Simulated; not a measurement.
# ReAu2: one candidate structure, part 3 of 4

Aim: relax ReAu2 from this start, tetragonal zirconia type (P4_2/nmc, No. 137), and see where it ends.

DFT PBE, scalar-relativistic, plane waves, PAW. The steps go on from the part before.

### Step 4. Relaxing cell and atoms (candidate A)

Contents of input.yaml:

```yaml
crystal:
  lattice:
    - [4.4275078416, 0.0, 0.0]
    - [0.0, 4.4275078416, 0.0]
    - [0.0, 0.0, 6.1086568727]
  atoms:
    - { symbol: Re, position: [0.0, 0.0, 0.0] }
    - { symbol: Re, position: [0.5, 0.5, 0.5] }
    - { symbol: Au, position: [0.0, 0.5, 0.2444893722] }
    - { symbol: Au, position: [0.0, 0.5, 0.7444893722] }
    - { symbol: Au, position: [0.5, 0.0, 0.2555106278] }
    - { symbol: Au, position: [0.5, 0.0, 0.7555106278] }
basis:
  ecutwfc: 420
kpoints:
  mp_grid: { grid: [8, 8, 6] }
hamiltonian:
  xc: pbe
scf:
  occupations: { method: gaussian, width: 0.1 }
output:
  forces: true
  stress: true
  eigenvalues: true
relax:
  adjacent_minimum: "off"
  f_tol: 0.01
  max_steps: 80
  cell: { stress_tol: 0.05 }
```

Launch:

```bash
$ dft run input.yaml --threads 1 --pin off --max-ram 2560MiB --backend cpu --events-out ev --progress --plain --runs-dir out
```

Log:

```text
Warning: RAYON_NUM_THREADS=1 ignored (pool sized by the plan → 1); use --threads N
Engine: dft, aarch64-unknown-linux-gnu
Pseudopotentials: kind: paw
Pseudopotential: Re, paw, valence charge 15, recommended cutoff 420 eV (normal), Re.paw
Pseudopotential: Au, paw, valence charge 19, recommended cutoff 420 eV (normal), Au.paw
Functional definition: PBE
  parameter kappa = 0.804
  parameter beta = 0.06672455060314922
  exchange = pbe_x(kappa = kappa, mu = beta*pi^2/3)
  correlation = pbe_c(beta = beta)
Crystal: 6 atoms, lattice volume = 119.747 Å³
Basis set: ecut = 420 eV, 2381 PW (Γ), exchange–correlation on 60×60×90 points (8 copies of the dense FFT grid, shifted against one another)
Bands: 64, of which v1, the nominal top of the filled ones, is band 53 counted from 1 (52 counted from 0)
Symmetry: 16 space group operations
Space group: P42/nmc (ITA 137), of the structure as read, at distance tolerance 4.9e-5 Å
k-points: 60 of 384
Non-local potential: Re, projectors of the file, l = 0: 3, l = 1: 2, l = 2: 2, l = 3: 1
Non-local potential: Au, projectors of the file, l = 0: 3, l = 1: 2, l = 2: 2, l = 3: 1
PAW form: soft (Blöchl's): semilocal exchange-correlation on the pseudo side does not see the compensation charge
PAW one-centre angular grid: Re, 590 points (default); XC on 64 Gauss nodes
PAW one-centre angular grid: Au, 590 points (default); XC on 64 Gauss nodes
Initial density: superposition of atomic densities (neutral atoms: chi_scale 0, normalization atom), corrected by the library's trained network
Initial wavefunctions: pseudopotential atomic-orbital guess
Functional: x = pbe(κ = 0.804, μ = 0.2195149727645171), c = pbe(β = 0.06672455060314922)
SCF iter   1: F=—  HF=-74327.024851 eV  |F-HF|=—  |Δ(HF+E_count)|=         —  Δρ=3.87e-3  dr2=2.06e-2  ethr=1.77e-3  ⟨swp⟩=5.7  Hψ=12788  notcnv=0  defer=30
preconditioner: auto → LDOS  [metal: Δε(μ)=0.003 eV  Ē_g=7.188 eV  σ=0.100 eV  W_gap=0.02  n_scr=36 (ndim 8)  ℏωp=25.8 eV  f_vac=0.043  D(μ)=13.10/eV (n_scr^D=180)  β→1.0]
SCF iter   2: F=—  HF=-74327.028098 eV  |F-HF|=—  |Δ(HF+E_count)|=   3.25e-3  Δρ=1.88e-3  dr2=4.96e-3  ethr=1.94e-5  ⟨swp⟩=2.0  Hψ=6135  notcnv=0  defer=70
SCF iter   3: F=—  HF=-74327.028161 eV  |F-HF|=—  |Δ(HF+E_count)|=   6.28e-5  Δρ=2.00e-3  dr2=3.95e-3  ethr=4.68e-6  ⟨swp⟩=2.0  Hψ=6591  notcnv=0  defer=70
SCF iter   4: F=—  HF=-74327.027328 eV  |F-HF|=—  |Δ(HF+E_count)|=   8.32e-4  Δρ=4.67e-4  dr2=3.97e-4  ethr=3.73e-6  ⟨swp⟩=1.7  Hψ=3794  notcnv=0  defer=70
SCF iter   5: F=—  HF=-74327.027277 eV  |F-HF|=—  |Δ(HF+E_count)|=   5.14e-5  Δρ=1.01e-4  dr2=9.51e-6  ethr=3.74e-7  ⟨swp⟩=2.0  Hψ=4292  notcnv=0  defer=70
SCF iter   6: F=—  HF=-74327.027281 eV  |F-HF|=—  |Δ(HF+E_count)|=   3.65e-6  Δρ=2.64e-5  dr2=5.23e-7  ethr=8.97e-9  ⟨swp⟩=2.0  Hψ=5454  notcnv=0  defer=70
SCF iter   7: F=-74327.027281 eV  HF=-74327.027281 eV  |F-HF|=7.19e-8  |Δ(HF+E_count)|=   4.70e-7  Δρ=6.54e-6  dr2=2.59e-8  ethr=9.43e-11  ⟨swp⟩=9.8  Hψ=15674  notcnv=0
SCF 1 converged in 7 iterations: F = -74327.027281 eV  dr2 = 2.59e-8
relax step   1: F+E_penalty+E_count = -74327.02728114 eV  Δ(F+E_penalty+E_count) = +0.000e0 eV  max|allowed force component| = 3.373e-2 eV/Å  Δτ_max = 0.0000 Å  P = -0.054 GPa  Ω = 119.747 Å³  (7 SCF iters, dr2 threshold 1.00e-7 eV, accepted)
Crystal: 6 atoms, lattice volume = 119.592 Å³
Basis set: ecut = 420 eV, 2373 PW (Γ), exchange–correlation on 60×60×90 points (8 copies of the dense FFT grid, shifted against one another)
Initial density: handed on by an earlier stage of this run
Initial wavefunctions: those handed on with the density
iter 1 solved again at ethr=1.90e-6 eV; its pass at ethr=3.10e-3 eV (dr2=2.01e-3 eV) is discarded
SCF iter   1: F=—  HF=-74327.029743 eV  |F-HF|=—  |Δ(HF+E_count)|=         —  Δρ=1.46e-3  dr2=1.71e-3  ethr=1.90e-6  ⟨swp⟩=3.0  Hψ=15545  notcnv=0
preconditioner: auto → LDOS  [metal: Δε(μ)=0.008 eV  Ē_g=7.207 eV  σ=0.100 eV  W_gap=0.05  n_scr=36 (ndim 8)  ℏωp=25.9 eV  f_vac=0.043  D(μ)=13.15/eV (n_scr^D=180)  β→1.0]
SCF iter   2: F=—  HF=-74327.029561 eV  |F-HF|=—  |Δ(HF+E_count)|=   1.82e-4  Δρ=9.53e-4  dr2=9.88e-4  ethr=1.61e-6  ⟨swp⟩=2.0  Hψ=6463  notcnv=0
SCF iter   3: F=—  HF=-74327.029239 eV  |F-HF|=—  |Δ(HF+E_count)|=   3.22e-4  Δρ=2.55e-4  dr2=7.25e-5  ethr=9.32e-7  ⟨swp⟩=2.0  Hψ=5566  notcnv=0
SCF iter   4: F=—  HF=-74327.029238 eV  |F-HF|=—  |Δ(HF+E_count)|=   9.91e-7  Δρ=1.06e-4  dr2=2.03e-5  ethr=6.84e-8  ⟨swp⟩=1.6  Hψ=4058  notcnv=0
SCF iter   5: F=—  HF=-74327.029236 eV  |F-HF|=—  |Δ(HF+E_count)|=   2.41e-6  Δρ=5.21e-5  dr2=6.60e-6  ethr=1.92e-8  ⟨swp⟩=1.0  Hψ=3840  notcnv=0
SCF iter   6: F=—  HF=-74327.029235 eV  |F-HF|=—  |Δ(HF+E_count)|=   9.35e-7  Δρ=1.36e-5  dr2=3.07e-7  ethr=6.23e-9  ⟨swp⟩=1.7  Hψ=3964  notcnv=0
SCF iter   7: F=-74327.029235 eV  HF=-74327.029235 eV  |F-HF|=6.11e-10  |Δ(HF+E_count)|=   2.25e-8  Δρ=1.96e-6  dr2=3.62e-9  ethr=7.65e-11  ⟨swp⟩=4.5  Hψ=12461  notcnv=0
SCF 2 converged in 7 iterations: F = -74327.029235 eV  dr2 = 3.62e-9
relax step   2: F+E_penalty+E_count = -74327.02923497 eV  Δ(F+E_penalty+E_count) = -1.954e-3 eV  max|allowed force component| = 2.278e-2 eV/Å  Δτ_max = 0.0090 Å  P = +0.135 GPa  Ω = 119.592 Å³  energy of the carried Pulay correction = +6.871e-5 eV  (7 SCF iters, dr2 threshold 8.11e-8 eV, accepted)
Crystal: 6 atoms, lattice volume = 120.266 Å³
Basis set: ecut = 420 eV, 2389 PW (Γ), exchange–correlation on 60×60×90 points (8 copies of the dense FFT grid, shifted against one another)
iter 1 solved again at ethr=1.55e-5 eV; its pass at ethr=3.10e-3 eV (dr2=1.65e-2 eV) is discarded
SCF iter   1: F=—  HF=-74327.034052 eV  |F-HF|=—  |Δ(HF+E_count)|=         —  Δρ=4.35e-3  dr2=1.66e-2  ethr=1.55e-5  ⟨swp⟩=1.9  Hψ=16482  notcnv=0
preconditioner: auto → LDOS  [metal: Δε(μ)=0.004 eV  Ē_g=7.176 eV  σ=0.100 eV  W_gap=0.02  n_scr=36 (ndim 8)  ℏωp=25.8 eV  f_vac=0.043  D(μ)=13.36/eV (n_scr^D=180)  β→1.0]
SCF iter   2: F=—  HF=-74327.032258 eV  |F-HF|=—  |Δ(HF+E_count)|=   1.79e-3  Δρ=2.68e-3  dr2=8.51e-3  ethr=1.55e-5  ⟨swp⟩=2.0  Hψ=6224  notcnv=0
SCF iter   3: F=—  HF=-74327.029769 eV  |F-HF|=—  |Δ(HF+E_count)|=   2.49e-3  Δρ=9.02e-4  dr2=1.14e-3  ethr=8.03e-6  ⟨swp⟩=2.0  Hψ=5559  notcnv=0
SCF iter   4: F=—  HF=-74327.029619 eV  |F-HF|=—  |Δ(HF+E_count)|=   1.50e-4  Δρ=4.47e-4  dr2=3.75e-4  ethr=1.08e-6  ⟨swp⟩=1.3  Hψ=3867  notcnv=0
SCF iter   5: F=—  HF=-74327.029559 eV  |F-HF|=—  |Δ(HF+E_count)|=   6.00e-5  Δρ=2.05e-4  dr2=8.93e-5  ethr=3.53e-7  ⟨swp⟩=1.0  Hψ=3840  notcnv=0
SCF iter   6: F=—  HF=-74327.029571 eV  |F-HF|=—  |Δ(HF+E_count)|=   1.23e-5  Δρ=4.35e-5  dr2=1.97e-6  ethr=8.42e-8  ⟨swp⟩=2.0  Hψ=4074  notcnv=0
SCF iter   7: F=-74327.029571 eV  HF=-74327.029571 eV  |F-HF|=9.39e-9  |Δ(HF+E_count)|=   1.40e-7  Δρ=6.48e-6  dr2=3.56e-8  ethr=1.97e-10  ⟨swp⟩=3.2  Hψ=14776  notcnv=0
SCF 3 converged in 7 iterations: F = -74327.029571 eV  dr2 = 3.56e-8
relax step   3: F+E_penalty+E_count = -74327.02957106 eV  Δ(F+E_penalty+E_count) = -3.361e-4 eV  max|allowed force component| = 1.029e-3 eV/Å  Δτ_max = 0.0262 Å  P = -0.768 GPa  Ω = 120.266 Å³  energy of the carried Pulay correction = -2.292e-4 eV  (7 SCF iters, dr2 threshold 2.09e-7 eV, accepted)
Crystal: 6 atoms, lattice volume = 119.535 Å³
iter 1 solved again at ethr=4.25e-6 eV; its pass at ethr=3.10e-3 eV (dr2=4.50e-3 eV) is discarded
SCF iter   1: F=—  HF=-74327.032016 eV  |F-HF|=—  |Δ(HF+E_count)|=         —  Δρ=1.54e-3  dr2=4.87e-3  ethr=4.25e-6  ⟨swp⟩=2.7  Hψ=14944  notcnv=0
preconditioner: auto → LDOS  [metal: Δε(μ)=0.005 eV  Ē_g=7.196 eV  σ=0.100 eV  W_gap=0.03  n_scr=36 (ndim 8)  ℏωp=25.9 eV  f_vac=0.042  D(μ)=13.38/eV (n_scr^D=180)  β→1.0]
SCF iter   2: F=—  HF=-74327.031459 eV  |F-HF|=—  |Δ(HF+E_count)|=   5.58e-4  Δρ=8.91e-4  dr2=1.58e-3  ethr=4.25e-6  ⟨swp⟩=2.2  Hψ=5158  notcnv=0
SCF iter   3: F=—  HF=-74327.031336 eV  |F-HF|=—  |Δ(HF+E_count)|=   1.23e-4  Δρ=7.16e-4  dr2=7.28e-4  ethr=1.49e-6  ⟨swp⟩=2.0  Hψ=5544  notcnv=0
SCF iter   4: F=—  HF=-74327.031214 eV  |F-HF|=—  |Δ(HF+E_count)|=   1.22e-4  Δρ=2.42e-4  dr2=6.42e-5  ethr=6.87e-7  ⟨swp⟩=2.5  Hψ=6762  notcnv=0
SCF iter   5: F=—  HF=-74327.031186 eV  |F-HF|=—  |Δ(HF+E_count)|=   2.78e-5  Δρ=7.68e-5  dr2=5.51e-6  ethr=6.05e-8  ⟨swp⟩=1.9  Hψ=4426  notcnv=0
SCF iter   6: F=-74327.031186 eV  HF=-74327.031186 eV  |F-HF|=7.59e-8  |Δ(HF+E_count)|=   4.81e-7  Δρ=1.34e-5  dr2=1.08e-7  ethr=5.66e-10  ⟨swp⟩=3.2  Hψ=15331  notcnv=0
SCF 4 converged in 6 iterations: F = -74327.031186 eV  dr2 = 1.08e-7
relax step   4: F+E_penalty+E_count = -74327.03118574 eV  Δ(F+E_penalty+E_count) = -1.615e-3 eV  max|allowed force component| = 4.700e-3 eV/Å  Δτ_max = 0.0048 Å  P = +0.178 GPa  Ω = 119.535 Å³  energy of the carried Pulay correction = +9.369e-5 eV  (6 SCF iters, dr2 threshold 6.00e-7 eV, accepted)
Crystal: 6 atoms, lattice volume = 119.667 Å³
iter 1 solved again at ethr=6.11e-7 eV; its pass at ethr=3.10e-3 eV (dr2=6.48e-4 eV) is discarded
SCF iter   1: F=—  HF=-74327.031433 eV  |F-HF|=—  |Δ(HF+E_count)|=         —  Δρ=8.88e-4  dr2=6.40e-4  ethr=6.11e-7  ⟨swp⟩=2.4  Hψ=14909  notcnv=0
preconditioner: auto → LDOS  [metal: Δε(μ)=0.009 eV  Ē_g=7.201 eV  σ=0.100 eV  W_gap=0.05  n_scr=36 (ndim 8)  ℏωp=25.9 eV  f_vac=0.042  D(μ)=13.30/eV (n_scr^D=180)  β→1.0]
SCF iter   2: F=—  HF=-74327.031346 eV  |F-HF|=—  |Δ(HF+E_count)|=   8.65e-5  Δρ=4.47e-4  dr2=2.72e-4  ethr=6.04e-7  ⟨swp⟩=2.0  Hψ=6490  notcnv=0
SCF iter   3: F=—  HF=-74327.031269 eV  |F-HF|=—  |Δ(HF+E_count)|=   7.72e-5  Δρ=1.38e-4  dr2=3.26e-5  ethr=2.57e-7  ⟨swp⟩=2.0  Hψ=5989  notcnv=0
SCF iter   4: F=—  HF=-74327.031276 eV  |F-HF|=—  |Δ(HF+E_count)|=   6.51e-6  Δρ=7.62e-5  dr2=1.04e-5  ethr=3.07e-8  ⟨swp⟩=1.0  Hψ=3892  notcnv=0
SCF iter   5: F=—  HF=-74327.031274 eV  |F-HF|=—  |Δ(HF+E_count)|=   1.23e-6  Δρ=4.28e-5  dr2=2.97e-6  ethr=9.82e-9  ⟨swp⟩=1.2  Hψ=3859  notcnv=0
SCF iter   6: F=-74327.031274 eV  HF=-74327.031274 eV  |F-HF|=3.12e-8  |Δ(HF+E_count)|=   4.84e-7  Δρ=8.95e-6  dr2=7.50e-8  ethr=8.02e-11  ⟨swp⟩=4.0  Hψ=14694  notcnv=0
SCF 5 converged in 6 iterations: F = -74327.031274 eV  dr2 = 7.50e-8
relax step   5: F+E_penalty+E_count = -74327.03127382 eV  Δ(F+E_penalty+E_count) = -8.808e-5 eV  max|allowed force component| = 5.771e-4 eV/Å  Δτ_max = 0.0056 Å  P = +0.006 GPa  Ω = 119.667 Å³  energy of the carried Pulay correction = +3.553e-5 eV  (6 SCF iters, dr2 threshold 8.50e-8 eV, accepted)
Initial wavefunctions: pseudopotential atomic-orbital guess (no wavefunctions were taken with the density)
iter 1 solved again at ethr=1.06e-7 eV; its pass at ethr=3.10e-3 eV (dr2=1.12e-4 eV) is discarded
SCF iter   1: F=—  HF=-74327.031042 eV  |F-HF|=—  |Δ(HF+E_count)|=         —  Δρ=1.47e-4  dr2=9.45e-7  ethr=1.06e-7  ⟨swp⟩=4.0  Hψ=22673  notcnv=0
preconditioner: auto → LDOS  [metal: Δε(μ)=0.009 eV  Ē_g=7.199 eV  σ=0.100 eV  W_gap=0.05  n_scr=36 (ndim 8)  ℏωp=25.9 eV  f_vac=0.042  D(μ)=13.32/eV (n_scr^D=180)  β→1.0]
SCF iter   2: F=—  HF=-74327.031255 eV  |F-HF|=—  |Δ(HF+E_count)|=   2.14e-4  Δρ=1.47e-5  dr2=1.41e-7  ethr=8.91e-10  ⟨swp⟩=2.0  Hψ=5924  notcnv=0
SCF iter   3: F=—  HF=-74327.031255 eV  |F-HF|=—  |Δ(HF+E_count)|=   1.75e-8  Δρ=1.19e-5  dr2=1.06e-7  ethr=1.33e-10  ⟨swp⟩=2.0  Hψ=6782  notcnv=0
SCF iter   4: F=—  HF=-74327.031255 eV  |F-HF|=—  |Δ(HF+E_count)|=   1.53e-8  Δρ=4.40e-6  dr2=1.79e-8  ethr=1.00e-10  ⟨swp⟩=1.0  Hψ=3840  notcnv=0
SCF iter   5: F=—  HF=-74327.031255 eV  |F-HF|=—  |Δ(HF+E_count)|=   3.93e-9  Δρ=1.59e-6  dr2=3.43e-9  ethr=1.69e-11  ⟨swp⟩=1.1  Hψ=3849  notcnv=0
SCF iter   6: F=—  HF=-74327.031255 eV  |F-HF|=—  |Δ(HF+E_count)|=  4.37e-11  Δρ=1.90e-7  dr2=6.60e-11  ethr=3.24e-12  ⟨swp⟩=1.9  Hψ=4067  notcnv=0
SCF iter   7: F=-74327.031255 eV  HF=-74327.031255 eV  |F-HF|=2.91e-11  |Δ(HF+E_count)|=  1.46e-11  Δρ=4.05e-8  dr2=2.13e-12  ethr=1.00e-12  ⟨swp⟩=4.1  Hψ=12266  notcnv=0
SCF 6 converged in 7 iterations: F = -74327.031255 eV  dr2 = 2.13e-12
relax step   6: F+E_penalty+E_count = -74327.03125536 eV  Δ(F+E_penalty+E_count) = +1.846e-5 eV  max|allowed force component| = 5.287e-4 eV/Å  Δτ_max = 0.0000 Å  P = +0.005 GPa  Ω = 119.667 Å³  stress off target by 6.35e-3 GPa  SCF on the basis re-selected at this cell (its energy is not comparable with the rows above)  (7 SCF iters)
basis re-selected at this cell: Δ(F+E_penalty+E_count) = +1.846e-5 eV, ΔP = -0.001 GPa vs the last step (what re-selecting the basis moved, of the pressure what is left beyond the Pulay correction that the steps carried, after the strain that the cell walked since its last selection, with what the two solves' SCF thresholds leave and, on support functions, any second-order correction that the steps lacked; it is no measure of the basis error at this ecutwfc). This SCF's stress stands 6.35e-3 GPa from its target on what of the cell is left free (relax.cell.stress_tol is 5.00e-2 GPa) and its largest allowed force component is 5.29e-4 eV/Å (relax.f_tol is 1.00e-2 eV/Å): within both
SCF converged after 7 iterations
Free energy (F): -74327.031255 eV
Harris-Foulkes:  -74327.031255 eV  (|F-HF|=2.91e-11)
Internal energy: -74326.964658 eV  (E = F + TS)
E sigma→0 (E₀):  -74326.997957 eV
Entropy (-TS):   -0.066597 eV (-11.100 meV/atom)
Fermi energy:    17.185387 eV
--- Per-component energies (eV) ---
  E_band       = -1485.092703
  E_kinetic    = 3487.180389
  E_local      = -10735.546725  (includes V_loc(G=0)·N_el)
  E_nonlocal   = 390.377943
  E_hartree    = 4400.806313
  E_xc         = -1714.143662
  E_vxc        = -1701.592908  (∫ρ·V_xc dr)
  E_paw        = -56140.643247  (= ΣΔE_a)
  E_vpaw       = -1727.129399  (= ΣTr[D̂ρ^β])
  E_aug_tail   = 0.005333  (compensation charges beyond the density's cutoff)
  E_ewald      = -14015.001003
  E_smearing   = -0.066597  (= −TS)
  E_closure    = 0.000000  (closes the sum)
  Σ components = -74327.031255   (vs F -74327.031255, Δ=0.00e0)
--- Forces (eV/Å), atoms counted from 1 ---
  atom   1  Re    -0.00000000    -0.00000000     0.00000000
  atom   2  Re     0.00000000     0.00000000    -0.00000000
  atom   3  Au     0.00000000     0.00000000    -0.00052873
  atom   4  Au    -0.00000000    -0.00000000    -0.00052873
  atom   5  Au    -0.00000000    -0.00000000     0.00052873
  atom   6  Au     0.00000000     0.00000000     0.00052873
  max |Σ_I F_I| component: 2.78e-17 eV/Å
--- Stress (GPa, compression-positive) ---
        0.006352       0.000000       0.000000
        0.000000       0.006352      -0.000000
        0.000000      -0.000000       0.003395
  P = ⅓ Tr σ = 0.0054 GPa (0.054 kbar)
--- Band table (eV; the first three rows and the last of 60) ---
  k-point 0: bands = ["-88.9703", "-88.9691", "-88.9678", "-88.9666", "-63.1453", "-63.1451", "-40.4071", "-40.4053", "-40.4053", "-40.3999", "-40.3999", "-40.3999", "-40.3618", "-40.3610", "-40.3610", "-40.3566", "-40.3566", "-40.3536", "-25.0366", "-25.0304", "-25.0304", "-25.0297", "-25.0280", "-25.0280", "8.2228", "10.4623", "10.6360", "10.7033", "10.7037", "10.8779", "11.4535", "11.5653", "11.5707", "11.5707", "11.7949", "11.7949", "12.6362", "12.6362", "12.6443", "12.6480", "12.6480", "13.2200", "13.4496", "14.2633", "14.3085", "14.3165", "15.3170", "15.5803", "15.6914", "15.6970", "15.6970", "16.1964", "17.5210", "17.5258", "17.6378", "17.6378", "18.0787", "18.0787", "18.4492", "21.3554", "22.8561", "25.1278", "25.2137", "25.8265"]
  k-point 1: bands = ["-88.9702", "-88.9691", "-88.9677", "-88.9667", "-63.1453", "-63.1451", "-40.4050", "-40.4050", "-40.4041", "-40.4003", "-40.4003", "-40.3968", "-40.3649", "-40.3607", "-40.3607", "-40.3569", "-40.3569", "-40.3567", "-25.0362", "-25.0303", "-25.0303", "-25.0301", "-25.0281", "-25.0281", "8.3554", "10.3279", "10.7453", "10.7778", "10.7811", "10.8945", "11.3921", "11.5159", "11.5772", "11.5772", "11.7668", "11.7668", "12.6036", "12.6721", "12.6721", "12.6873", "12.6873", "12.7323", "13.4215", "14.0034", "14.2668", "14.3129", "15.3638", "15.6769", "15.6769", "15.7304", "16.1162", "16.2948", "16.9040", "16.9040", "17.4390", "17.4947", "18.7104", "19.0085", "19.0085", "21.5858", "22.8177", "24.7166", "24.7166", "24.8136"]
  k-point 2: bands = ["-88.9700", "-88.9694", "-88.9675", "-88.9669", "-63.1452", "-63.1452", "-40.4040", "-40.4040", "-40.4012", "-40.4012", "-40.3958", "-40.3883", "-40.3732", "-40.3652", "-40.3600", "-40.3600", "-40.3576", "-40.3576", "-25.0349", "-25.0313", "-25.0298", "-25.0298", "-25.0286", "-25.0286", "8.7351", "9.8986", "10.8648", "10.9878", "10.9884", "11.1959", "11.2350", "11.3958", "11.5999", "11.5999", "11.7051", "11.7051", "11.9952", "12.3662", "12.7489", "12.7489", "12.7626", "12.7626", "13.3609", "13.5135", "14.2765", "14.3031", "15.4823", "15.6736", "15.6736", "15.7220", "16.2253", "16.2253", "16.5542", "16.8294", "17.2115", "17.3974", "19.6491", "20.2834", "20.2834", "22.0524", "22.6920", "23.1014", "23.1951", "23.1951"]
  k-point 59: bands = ["-88.9684", "-88.9684", "-88.9684", "-88.9684", "-63.1453", "-63.1453", "-40.4073", "-40.4073", "-40.4051", "-40.4051", "-40.3814", "-40.3814", "-40.3814", "-40.3814", "-40.3549", "-40.3549", "-40.3544", "-40.3544", "-25.0327", "-25.0327", "-25.0327", "-25.0327", "-25.0273", "-25.0273", "10.7667", "10.7667", "10.7667", "10.7667", "10.8991", "10.8991", "11.4463", "11.4463", "11.9970", "11.9970", "12.3514", "12.3514", "12.3514", "12.3514", "12.4878", "12.4878", "12.4878", "12.4878", "13.1143", "13.1143", "14.7854", "14.7854", "15.3035", "15.3035", "15.3035", "15.3035", "15.3742", "15.3742", "17.4600", "17.4600", "17.8547", "17.8547", "17.9556", "17.9556", "17.9556", "17.9556", "18.8352", "18.8352", "26.4504", "26.4504"]
--- Relaxed structure (5 steps of the walk, 5 accepted, 1 SCFs on fresh bases) ---
  F+E_penalty+E_count = -74327.03125536 eV   max|allowed force component| = 5.287e-4 eV/Å   (the final SCF, on the basis selected at the relaxed cell)
  cell:  # Å, volume = 119.6666 Å³
    - [4.388049959756136, -2.525793709860251e-32, 3.46001819590045e-34]
    - [-2.525793709860251e-32, 4.388049959756136, 8.563478673841261e-33]
    - [4.773805956033696e-34, 1.1815078533271707e-32, 6.214840247171515]
  atoms:
    - { symbol: Re, position: [-7.249865186418001e-36, -7.255528565628158e-35, 2.1298341584662455e-19] }
    - { symbol: Re, position: [0.5, 0.5, 0.5] }
    - { symbol: Au, position: [5.799894632929002e-34, 0.5, 0.25011608142572317] }
    - { symbol: Au, position: [-7.032371610667071e-34, 0.5, 0.7501160814257232] }
    - { symbol: Au, position: [0.5, 3.6192683477254966e-35, 0.2498839185742769] }
    - { symbol: Au, position: [0.5, 3.619268347725548e-35, 0.7498839185742767] }
```

Run time: 2.7 min. Hardware: 1 thread of Arm Neoverse V2, shared host; peak memory 0.59 GiB.

Step by step:

| step | energy from step 1 (eV/cell) | largest force component (eV/Å) | pressure (GPa) | volume (Å³) |
| --- | --- | --- | --- | --- |
| 1 | 0.0000 | 0.0337 | -0.05 | 119.75 |
| 2 | -0.0020 | 0.0228 | 0.14 | 119.59 |
| 3 | -0.0023 | 0.0010 | -0.77 | 120.27 |
| 4 | -0.0039 | 0.0047 | 0.18 | 119.54 |
| 5 | -0.0040 | 0.0006 | 0.01 | 119.67 |
| 6 | -0.0040 | 0.0005 | 0.01 | 119.67 |

Step 1 is the start. Step 6 repeats the geometry before it on a plane-wave basis chosen anew for that cell, so its energy need not be comparable with the rows above.

|  | before | after | change |
| --- | --- | --- | --- |
| a (Å) | 4.428 | 4.388 | -0.9 % |
| b (Å) | 4.428 | 4.388 | -0.9 % |
| c (Å) | 6.109 | 6.215 | +1.7 % |
| volume (Å³/atom) | 19.96 | 19.94 | -0.1 % |
| shortest distance (Å) | 2.670 | 2.688 | +0.7 % |
| space group (0.01 Å) | P4_2/nmc | Fm-3m | changed |

Forces and stress were held to the start's 16 operations: a distortion of lower symmetry was not tested.

[end of part 3 of 4]
